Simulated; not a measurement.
# Y2Be2N: a trial structure relaxed

The task: take a trial cell of Y2Be2N to zero force and stress.

Program: an electronic-structure code. Level of theory: DFT PBE, scalar-relativistic, plane waves, PAW. These are calculated values, not measurements.

### Step 1. The structure to begin with

It takes space group P6/mmm (No. 191, hexagonal). The conventional cell has a = 4.514 Å, b = 4.514 Å, c = 4.969 Å, α = 90.00°, β = 90.00°, γ = 120.00°. Around Y (site symmetry -6m2) lie 3 Y at 2.61 Å and 3 N at 2.61 Å and 6 Be at 2.92 Å. Be (site symmetry 6mm) is surrounded by 1 N at 1.32 Å. Around N (site symmetry 6/mmm) lie 2 Be at 1.32 Å.

Structure file:

```
Y Be N
1.0
     4.51384    0.00000    0.00000
    -2.25692    3.90910    0.00000
     0.00000    0.00000    4.96907
Y Be N
2 2 1
Direct
  0.33333 0.66667 0.00000
  0.66667 0.33333 0.00000
  0.00000 0.00000 0.73445
  0.00000 0.00000 0.26555
  0.00000 0.00000 0.00000
```

A structure generator made this guess: random cell by space group and Wyckoff sites (P6/mmm, No. 191). The dimensions are guesses.

### Step 2. The guess as it stands, on a coarse mesh

Contents of input.yaml:

```yaml
crystal:
  lattice:
    - [4.51383794, 0.0, 0.0]
    - [-2.25691897, 3.90909832, 0.0]
    - [0.0, 0.0, 4.96906987]
  atoms:
    - { symbol: "Y", position: [0.33333333, 0.66666667, 0.0] }
    - { symbol: "Y", position: [0.66666667, 0.33333333, 0.0] }
    - { symbol: Be, position: [0.0, 0.0, 0.73445424] }
    - { symbol: Be, position: [0.0, 0.0, 0.26554576] }
    - { symbol: "N", position: [0.0, 0.0, 0.0] }
basis:
  ecutwfc: 420
kpoints:
  mp_grid: { grid: [6, 6, 4] }
hamiltonian:
  xc: pbe
scf:
  occupations: { method: gaussian, width: 0.1 }
  lower_state_search: "off"
output:
  forces: true
  stress: true
  eigenvalues: true
```

The run is started by

```console
dft run input.yaml --threads 1 --pin off --max-ram 2560MiB --backend cpu --events-out ev --progress --plain --runs-dir out
```

The program printed, shortened:

```text
Warning: RAYON_NUM_THREADS=1 ignored (pool sized by the plan → 1); use --threads N
[...]
Pseudopotentials: kind: paw
Pseudopotential: Y, paw, valence charge 11, recommended cutoff 420 eV (normal), Y.paw
Pseudopotential: Be, paw, valence charge 2, recommended cutoff 420 eV (normal), Be.paw
Pseudopotential: N, paw, valence charge 5, recommended cutoff 420 eV (normal), N.paw
Functional definition: PBE
[...]
Crystal: 5 atoms, lattice volume = 87.679 Å³
Basis set: ecut = 420 eV, 1727 PW (Γ), exchange–correlation on 64×64×72 points (8 copies of the dense FFT grid, shifted against one another)
Bands: 21, of which v1, the nominal top of the filled ones, is band 16 counted from 1 (15 counted from 0)
Symmetry: 24 space group operations
[...]
SCF converged after 8 iterations
Free energy (F): -8262.110734 eV
[...]
E sigma→0 (E₀):  -8262.104324 eV
Entropy (-TS):   -0.012819 eV (-2.564 meV/atom)
Fermi energy:    8.832241 eV
[...]
--- Forces (eV/Å), atoms counted from 1 ---
  atom   1  Y      0.00000000     0.00000000     0.00000000
  atom   2  Y      0.00000000    -0.00000000     0.00000000
  atom   3  Be     0.00000000     0.00000000   -10.38135629
  atom   4  Be     0.00000000     0.00000000    10.38135629
  atom   5  N      0.00000000    -0.00000000     0.00000000
[...]
--- Stress (GPa, compression-positive) ---
       11.887453       0.000000       0.000000
        0.000000      11.887453       0.000000
        0.000000       0.000000      31.284385
  P = ⅓ Tr σ = 18.3531 GPa (183.531 kbar)
--- Band table (eV; the first three rows and the last of 21) ---
[... band rows left out ...]
[...]
```

It took 1.4 s on 1 thread of Intel Xeon 6975P-C (Granite Rapids), shared host; peak memory 0.42 GiB.

Read-out: pressure 18.4 GPa, largest force 10.38 eV/Å, gap on this mesh none (metal). A guess like this is first relaxed loosely on the coarse mesh.

### Step 3. Spin check on a coarse mesh

input.yaml: that of step 2 with these lines changed.

```diff
@@ -10,3 +10,3 @@
     - { symbol: Be, position: [0.0, 0.0, 0.26554576] }
-    - { symbol: "N", position: [0.0, 0.0, 0.0] }
+    - { symbol: "N", position: [0.0, 0.0, 0.0], spin: 1.0 }
 basis:
@@ -24 +24,4 @@
   eigenvalues: true
+  populations: true
+magnetization:
+  spin_polarized: true
```

The run is started by

```console
dft run input.yaml --threads 1 --pin off --max-ram 2560MiB --backend cpu --events-out ev --progress --plain --runs-dir out
```

The program printed, shortened:

```text
[...]
SCF converged after 16 iterations
Magnetization: 0.0000 μB (15.5000 up, 15.5000 down)
Absolute magnetization: 0.0000 μB (∫|ρ↑−ρ↓|, with the PAW one-centre terms)
Spin contamination: 0.0000 ħ² per cell (⟨S²⟩ above its minimum at these occupations)
[...]
       -0.000000      11.887355       0.000000
        0.000000       0.000000      31.284698
  P = ⅓ Tr σ = 18.3531 GPa (183.531 kbar)
--- Band table (eV; the first three rows and the last of 42) ---
[... band rows left out ...]
[...]
--- Löwdin populations: 5 sites ---
  site symbol       q [e]    m [muB]
     0      Y     11.1847     0.0000
     1      Y     11.1847     0.0000
     2     Be      0.7240    -0.0000
     3     Be      0.7240    -0.0000
     4      N      6.4331     0.0000
  spilling = 0.024181 (of n_electrons = 31.000000)
```

Run time: 4.2 s. Hardware: 1 thread of Intel Xeon 6975P-C (Granite Rapids), shared host; peak memory 0.45 GiB.

Site by site:

```csv
atom,Löwdin electrons
Y1,11.18
Y2,11.18
Be3,0.72
Be4,0.72
N5,6.43
```

The Löwdin counts miss 0.75 of the 31 electrons, which the atomic orbitals do not span, so they are no charges.

The same cell is solved with trial moments on N. The largest site moment that stays is 0.00 μB and the cell's total 0.00 μB. The workflow keeps spin only above 0.25 μB on a site, so the next run goes without spin.

(Continued in part 2 of 3.)
